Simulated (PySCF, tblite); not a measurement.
**C₃H₉Al₂BrCl₂: geometry, infrared bands and NMR shifts**

Aim: predict the infrared bands and NMR shifts of C₃H₉Al₂BrCl₂ (`C[CH2][Al-]1([CH2]Br)[Cl+][AlH2-][Cl+]1`).

Programs: tblite 0.8.0 and PySCF 2.14.0, with density-fitted response routines of our own. Each step states its level of theory. These are calculated values for one molecule in the gas phase, unless marked as measured. Atoms count from 0, in the outputs and in this text.

### 1 The molecule as given

17 atoms, charge 0, multiplicity 1; geometry from: force field or distance geometry start.

Bonds of the start (Å): C0–C1 1.50, C1–Al2 2.01, Al2–C3 1.97, C3–Br4 1.92, Al2–Cl5 2.19, Cl5–Al6 2.23, Al6–Cl7 2.22, Cl7–Al2 2.23, C0–H8 1.12, C0–H9 1.12, C0–H10 1.12, C1–H11 1.10, C1–H12 1.10, C3–H13 1.12, C3–H14 1.12, Al6–H15 1.59, Al6–H16 1.59.

### 2 Optimising the geometry with GFN2-xTB

Job settings and geometry (Å):

```
{"job": {"kind": "relax", "xc": "GFN2-xTB", "basis": "xTB"}, "charge": 0, "multiplicity": 1}
C     -1.749900    -1.276700    -0.188500
C     -0.597000    -0.562900    -0.828300
Al     0.247900     0.553700     0.614100
C     -0.984300     1.934800     1.286800
Br    -0.902200     3.431400     0.080600
Cl     1.399400    -0.584500     2.093100
Al     2.972100    -0.690900     0.513200
Cl     2.211900     1.298800    -0.119800
H     -1.508800    -1.715000     0.809100
H     -2.170600    -2.093100    -0.826700
H     -2.565000    -0.521800    -0.062500
H      0.209500    -1.241100    -1.160900
H     -0.901700     0.144500    -1.610900
H     -0.773500     2.263400     2.332900
H     -2.027300     1.527500     1.241500
H      4.459600    -0.686800     1.080300
H      2.672800    -1.769500    -0.614400
```

Command:

```sh
$ OMP_NUM_THREADS=1 python probes_run.py task.json out
```

One launch serves the whole session: the jobs run in the order shown.

The program printed:

```text
step      E/eV     max force
  0    -720.56195    2.114
  1    -720.72654    0.848
  2    -720.81840    0.691
  3    -720.87665    0.666
  4    -720.94525    0.697
  5    -720.98505    0.502
  6    -721.02900    0.516
  7    -721.06474    0.500
  8    -721.09083    0.501
  9    -721.11432    0.386
 10    -721.13947    0.423
 11    -721.16403    0.410
 12    -721.18899    0.435
 13    -721.21379    0.426
 14    -721.23746    0.424
 15    -721.25676    0.390
 16    -721.26870    0.261
 17    -721.27626    0.244
 18    -721.28328    0.227
 19    -721.29053    0.264
 20    -721.29609    0.171
 21    -721.30000    0.150
 22    -721.30352    0.126
 23    -721.30789    0.187
 24    -721.31323    0.182
 25    -721.31910    0.250
 26    -721.32574    0.277
 27    -721.33370    0.235
 28    -721.34280    0.236
 29    -721.35140    0.204
 30    -721.35778    0.172
 31    -721.36211    0.158
 32    -721.36663    0.197
 33    -721.37228    0.228
 34    -721.37841    0.217
 35    -721.38403    0.198
 36    -721.38899    0.159
 37    -721.39303    0.191
 38    -721.39750    0.191
 39    -721.40301    0.244
 40    -721.41000    0.209
 41    -721.41519    0.139
 42    -721.41996    0.186
 43    -721.42363    0.203
 44    -721.42852    0.196
 45    -721.43413    0.174
 46    -721.43948    0.166
 47    -721.44277    0.173
 48    -721.44714    0.159
 49    -721.45124    0.155
 50    -721.45514    0.133
 51    -721.45759    0.112
 52    -721.45920    0.086
 53    -721.46035    0.109
 54    -721.46115    0.110
 55    -721.46209    0.082
 56    -721.46299    0.055
 57    -721.46352    0.065
 58    -721.46432    0.062
 59    -721.46502    0.073
 60    -721.46582    0.068
 61    -721.46659    0.066
 62    -721.46736    0.077
 63    -721.46814    0.078
 64    -721.46909    0.077
 65    -721.47032    0.082
 66    -721.47162    0.073
 67    -721.47257    0.071
 68    -721.47317    0.051
 69    -721.47370    0.056
 70    -721.47430    0.070
 71    -721.47495    0.067
 72    -721.47555    0.062
 73    -721.47615    0.063
 74    -721.47697    0.085
 75    -721.47821    0.098
 76    -721.47963    0.092
 77    -721.48066    0.070
 78    -721.48122    0.043
 79    -721.48152    0.047
 80    -721.48185    0.055
 81    -721.48238    0.048
 82    -721.48285    0.049
 83    -721.48324    0.045
 84    -721.48351    0.038
 85    -721.48369    0.030
 86    -721.48382    0.026
 87    -721.48395    0.028
 88    -721.48410    0.028
 89    -721.48429    0.041
 90    -721.48453    0.046
 91    -721.48481    0.047
 92    -721.48513    0.065
 93    -721.48553    0.072
 94    -721.48600    0.054
 95    -721.48641    0.041
 96    -721.48665    0.030
 97    -721.48677    0.035
 98    -721.48687    0.038
 99    -721.48698    0.027
100    -721.48709    0.029
101    -721.48720    0.035
102    -721.48732    0.034
103    -721.48746    0.027
104    -721.48760    0.023
105    -721.48772    0.023
106    -721.48782    0.021
107    -721.48790    0.023
108    -721.48799    0.024
109    -721.48810    0.023
110    -721.48819    0.029
111    -721.48828    0.031
112    -721.48836    0.025
113    -721.48845    0.020
114    -721.48855    0.022
115    -721.48865    0.027
116    -721.48877    0.028
117    -721.48886    0.020
118    -721.48895    0.025
119    -721.48907    0.030
120    -721.48925    0.047
121    -721.48950    0.052
122    -721.48975    0.035
123    -721.48993    0.027
124    -721.49005    0.028
125    -721.49019    0.035
126    -721.49036    0.040
127    -721.49052    0.028
128    -721.49065    0.025
129    -721.49075    0.028
130    -721.49089    0.028
131    -721.49108    0.034
132    -721.49134    0.047
133    -721.49162    0.048
134    -721.49189    0.034
135    -721.49215    0.029
136    -721.49236    0.023
137    -721.49247    0.018
138    -721.49252    0.021
139    -721.49257    0.016
140    -721.49261    0.012
141    -721.49266    0.017
142    -721.49271    0.023
143    -721.49275    0.021
144    -721.49277    0.013
145    -721.49279    0.009
```

The steps of the relaxation: (not every step is listed)

| step | energy from step 0 (eV) | largest force (eV/Å) |
| --- | --- | --- |
| 0 | 0.0000 | 2.1137 |
| 1 | -0.1646 | 0.8484 |
| 2 | -0.2564 | 0.6905 |
| 3 | -0.3147 | 0.6659 |
| 4 | -0.3833 | 0.6970 |
| 5 | -0.4231 | 0.5023 |
| 6 | -0.4670 | 0.5159 |
| 7 | -0.5028 | 0.4997 |
| 8 | -0.5289 | 0.5008 |
| 21 | -0.7380 | 0.1501 |
| 34 | -0.8165 | 0.2173 |
| 47 | -0.8808 | 0.1729 |
| 60 | -0.9039 | 0.0685 |
| 73 | -0.9142 | 0.0631 |
| 86 | -0.9219 | 0.0259 |
| 99 | -0.9250 | 0.0274 |
| 112 | -0.9264 | 0.0249 |
| 125 | -0.9282 | 0.0352 |
| 138 | -0.9306 | 0.0208 |
| 140 | -0.9307 | 0.0118 |
| 141 | -0.9307 | 0.0169 |
| 142 | -0.9308 | 0.0235 |
| 143 | -0.9308 | 0.0214 |
| 144 | -0.9308 | 0.0130 |
| 145 | -0.9308 | 0.0087 |

Close pairs (by a distance rule), those that changed most:

| bond | before (Å) | after (Å) | change (Å) |
| --- | --- | --- | --- |
| Al2–Br4 | 3.145 | 2.612 | -0.532 |
| Cl5–Al6 | 2.232 | 2.152 | -0.080 |
| C3–Br4 | 1.924 | 2.001 | +0.077 |
| Al2–Cl5 | 2.193 | 2.267 | +0.074 |
| Al6–H15 | 1.592 | 1.542 | -0.050 |
| Al6–H16 | 1.589 | 1.542 | -0.046 |
| C0–C1 | 1.499 | 1.541 | +0.042 |
| Al6–Cl7 | 2.222 | 2.184 | -0.038 |

The end geometry stands in the next job.

### 3 Vibrational analysis with GFN2-xTB

Job settings and geometry (Å):

```
{"job": {"kind": "ir", "xc": "GFN2-xTB", "basis": "xTB"}, "charge": 0, "multiplicity": 1}
C     -2.136724    -1.120442    -0.421388
C     -0.738434    -0.734624    -0.942891
Al     0.207095     0.415475     0.384514
C     -0.568398     1.747170     1.666773
Br    -1.255468     2.538336    -0.037841
Cl     1.372678    -1.069607     1.640109
Al     3.201307    -0.386358     0.733984
Cl     2.138819     1.207019    -0.315880
H     -2.062206    -1.653482     0.526086
H     -2.662734    -1.757734    -1.131324
H     -2.744993    -0.231505    -0.257469
H     -0.186121    -1.664121    -1.148164
H     -0.873269    -0.263759    -1.927983
H     -0.024540     2.562457     2.150324
H     -1.464680     1.544966     2.254645
H      4.109052     0.286622     1.782652
H      3.681617    -1.408382    -0.316595
```

The program printed:

```text
mode    cm-1     km/mol
  1      34.2      0.44
  2      42.9      0.41
  3      62.6      0.54
  4      68.5      1.56
  5      95.6      0.67
  6     117.0      0.73
  7     138.0      1.57
  8     151.6      4.03
  9     170.5      2.48
 10     209.5      2.66
 11     234.7      1.32
 12     245.4     11.08
 13     330.3     88.31
 14     353.0     18.87
 15     385.0      2.34
 16     397.8     16.82
 17     414.8     31.12
 18     479.3     14.74
 19     495.9     78.47
 20     546.0     14.98
 21     585.2     88.47
 22     621.2    511.35
 23     673.6     86.97
 24     759.0    407.37
 25     921.0      4.41
 26     985.1     18.40
 27    1000.1      5.20
 28    1028.0     18.52
 29    1077.9     11.79
 30    1220.4      4.30
 31    1249.4      6.89
 32    1398.4     26.19
 33    1415.3      2.78
 34    1454.6     12.43
 35    1503.5      0.60
 36    1511.3      1.47
 37    1798.6    124.22
 38    1812.2    326.99
 39    2860.1     42.95
 40    2882.0     15.84
 41    2941.2      5.80
 42    2963.8      1.52
 43    2999.1     37.05
 44    3001.0     46.37
 45    3013.7     23.49
```

The strongest bands and the atoms that carry them (share of the mass-weighted mode):

| cm⁻¹ | km/mol | atoms |
| --- | --- | --- |
| 330 | 88.3 | Al2 31 %, Cl7 26 %, Cl5 14 %, Al6 11 % |
| 496 | 78.5 | C3 59 %, H14 13 %, Br4 11 % |
| 585 | 88.5 | H12 27 %, H11 18 %, C1 16 % |
| 621 | 511.4 | H16 32 %, H15 31 % |
| 674 | 87.0 | Al2 45 %, C3 23 %, C1 15 % |
| 759 | 407.4 | H16 47 %, H15 47 % |
| 1799 | 124.2 | H16 66 %, H15 32 % |
| 1812 | 327.0 | H15 65 %, H16 30 % |

### 4 Shielding tensors: PBE0/pcSseg-1

Same as in step 3 but for these lines:

```diff
@@ -1,2 +1,2 @@
-{"job": {"kind": "ir", "xc": "GFN2-xTB", "basis": "xTB"}, "charge": 0, "multiplicity": 1}
+{"job": {"kind": "nmr", "xc": "PBE0", "basis": "pcSseg-1"}, "charge": 0, "multiplicity": 1}
 C     -2.136724    -1.120442    -0.421388
```

With the program's defaults for keys left out, this is: GIAO PBE0/pcSseg-1 NMR shielding, non-relativistic, gas phase.

The program printed:

```text
coarse grid: 70456 points
cycle   1  E = -4097.9167883371  dE = -5.553e-01  |g| = 8.187e-01  |ddm| = 3.859e+00
cycle   2  E = -4097.9084692432  dE =  8.319e-03  |g| = 6.188e-01  |ddm| = 9.521e-01
cycle   3  E = -4097.9723460727  dE = -6.388e-02  |g| = 1.670e-01  |ddm| = 6.551e-01
cycle   4  E = -4097.9792285220  dE = -6.882e-03  |g| = 3.567e-02  |ddm| = 1.781e-01
cycle   5  E = -4097.9795164986  dE = -2.880e-04  |g| = 1.091e-02  |ddm| = 4.132e-02
cycle   6  E = -4097.9795458499  dE = -2.935e-05  |g| = 2.646e-03  |ddm| = 1.102e-02
cycle   7  E = -4097.9795474405  dE = -1.591e-06  |g| = 7.508e-04  |ddm| = 3.202e-03
final grid: 142320 points
cycle   8  E = -4097.9795728942  dE =  2.105e-08  |g| = 1.002e-03  |ddm| = 2.642e-03
cycle   9  E = -4097.9795726267  dE =  2.675e-07  |g| = 1.456e-03  |ddm| = 2.378e-03
cycle  10  E = -4097.9795731478  dE = -5.211e-07  |g| = 1.226e-04  |ddm| = 1.358e-03
cycle  11  E = -4097.9795731517  dE = -3.900e-09  |g| = 1.547e-05  |ddm| = 1.291e-04
cycle  12  E = -4097.9795731517  dE = -6.730e-11  |g| = 4.398e-06  |ddm| = 2.044e-05
converged SCF energy = -4097.9795731517

GIAO shielding tensors (ppm)
atom      isotropic    diamagn.    paramagn.     s11        s22        s33       span
  0 C      177.868     246.042     -68.174    170.388    174.313    188.903     18.515
  1 C      173.788     249.751     -75.963    163.756    175.930    181.679     17.923
  2 Al     467.649     793.460    -325.811    362.202    466.816    573.931    211.729
  3 C      159.415     254.621     -95.206    132.478    148.579    197.189     64.712
  4 Br    2661.060    3126.599    -465.539   2326.013   2697.668   2959.497    633.484
  5 Cl     900.646    1151.449    -250.802    833.580    860.966   1007.393    173.813
  6 Al     417.382     795.118    -377.736    367.796    383.850    500.498    132.702
  7 Cl     930.063    1151.153    -221.090    843.633    931.390   1015.165    171.532
  8 H       30.787      29.749       1.038     25.948     29.833     36.580     10.631
  9 H       30.306      27.823       2.483     24.680     27.119     39.118     14.438
 10 H       30.551      29.706       0.845     24.123     32.325     35.205     11.082
 11 H       30.966      31.565      -0.599     26.171     30.075     36.652     10.482
 12 H       30.679      30.948      -0.270     27.294     28.888     35.854      8.560
 13 H       28.705      30.096      -1.391     23.138     26.128     36.848     13.710
 14 H       28.798      30.632      -1.834     22.862     26.623     36.909     14.047
 15 H       27.239      28.013      -0.774     23.703     24.120     33.894     10.191
 16 H       27.229      28.576      -1.347     23.903     24.264     33.520      9.617
```

Wall time 59 s (1 thread of Arm Neoverse V1, shared host); peak memory 1.1 GiB.

The references, computed at this level on geometries of the same kind, shield at (ppm): 1H TMS 31.72, 13C TMS 186.9, 27Al AlH4- 490.0, 35Cl HCl 950, 79Br HBr 2622. Their shielding less the atom's gives the shift. The references are single molecules in the gas phase. Shifts against hydride references such as AlH4− lie on their own scale. Atoms listed in one row are averaged.

| atoms | environment | σ (ppm) | δ (ppm) |
| --- | --- | --- | --- |
| C3 | sp3 CH2 bonded to Al and Br | 159.4 | 27.5 |
| C1 | sp3 CH2 bonded to Al | 173.8 | 13.1 |
| C0 | methyl carbon | 177.9 | 9.1 |
| H16 | hydrogen on an aluminium bonded to 2 Cl, in a 4-membered ring | 27.23 | 4.49 |
| H15 | hydrogen on an aluminium bonded to 2 Cl, in a 4-membered ring | 27.24 | 4.48 |
| H13, H14 | hydrogen on an sp3 CH2 bonded to Al and Br | 28.75 | 2.97 |
| H8, H9, H10 | hydrogen on a methyl carbon | 30.55 | 1.17 |
| H11, H12 | hydrogen on an sp3 CH2 bonded to Al | 30.82 | 0.89 |
| Al6 | aluminium bonded to 2 Cl, 2 H, in a 4-membered ring | 417.4 | 72.6 |
| Al2 |  | 467.6 | 22.3 |
| Br4 |  | 2661 | -39 |
| Cl5, Cl7 | chlorine bonded to 2 Al, in a 4-membered ring | 915 | 34 |

The run also stored atomic charges by several schemes (e):

| atoms | Mulliken | IAO | Hirshfeld | ESP fit |
| --- | --- | --- | --- | --- |
| C0 | -0.31 | -0.40 | -0.13 | 0.02 |
| C1 | -0.61 | -0.60 | -0.22 | -0.04 |
| Al2 | 1.09 | 0.83 | 0.36 | 0.38 |
| C3 | -0.50 | -0.62 | -0.19 | -0.42 |
| Br4 | -0.24 | 0.00 | 0.02 | -0.06 |
| Cl5, Cl7 | -0.34 | -0.23 | -0.03 | -0.19 |
| Al6 | 0.68 | 0.65 | 0.34 | 0.76 |

Mayer bond orders: C0–C1 1.04, C1–Al2 0.89, Al2–C3 0.72, C3–Br4 0.89, Al2–Cl5 0.44, Cl5–Al6 0.59, Al6–Cl7 0.54, Cl7–Al2 0.55.

### 5 Results

| quantity | value |
| --- | --- |
| strongest single infrared mode (GFN2-xTB) | 621 cm⁻¹, 511 km/mol |
| zero-point energy (GFN2-xTB) | 66.7 kcal/mol |
| 13C shifts against TMS (PBE0/pcSseg-1) | 27.5, 13.1, 9.1 ppm |
| 1H shifts against TMS (PBE0/pcSseg-1, means over atoms taken as alike) | 4.49, 4.48, 2.97, 1.17, 0.89 ppm |
| 27Al shifts against AlH4- (PBE0/pcSseg-1) | 72.6, 22.3 ppm |
| 79Br shifts against HBr (PBE0/pcSseg-1) | -39 ppm |
| 35Cl shifts against HCl (PBE0/pcSseg-1, means over atoms taken as alike) | 34 ppm |

Relaxing lowered the energy by 0.931 eV in 145 steps; the close pair that moved most is Al2–Br4, from 3.145 to 2.612 Å. No mode is imaginary among the 45: a minimum at this level. The strongest single mode, at 621 cm⁻¹, is spread over many atoms; the largest shares are those of H16, H15. GFN2-xTB is a fitted tight-binding method: band positions and strengths are rough. Its intensities can rank the bands wrongly. C3 stands next to heavy halogen, whose spin-orbit shielding this run leaves out, so the computed shift lies too far downfield, most of all for carbon beside Br or I. At PBE0/pcSseg-1: The widest tensor belongs to Br4: span 633 ppm, with a paramagnetic part of -466 ppm. Spin-orbit coupling is left out, which matters for shieldings and couplings at and beside the heavy atoms.
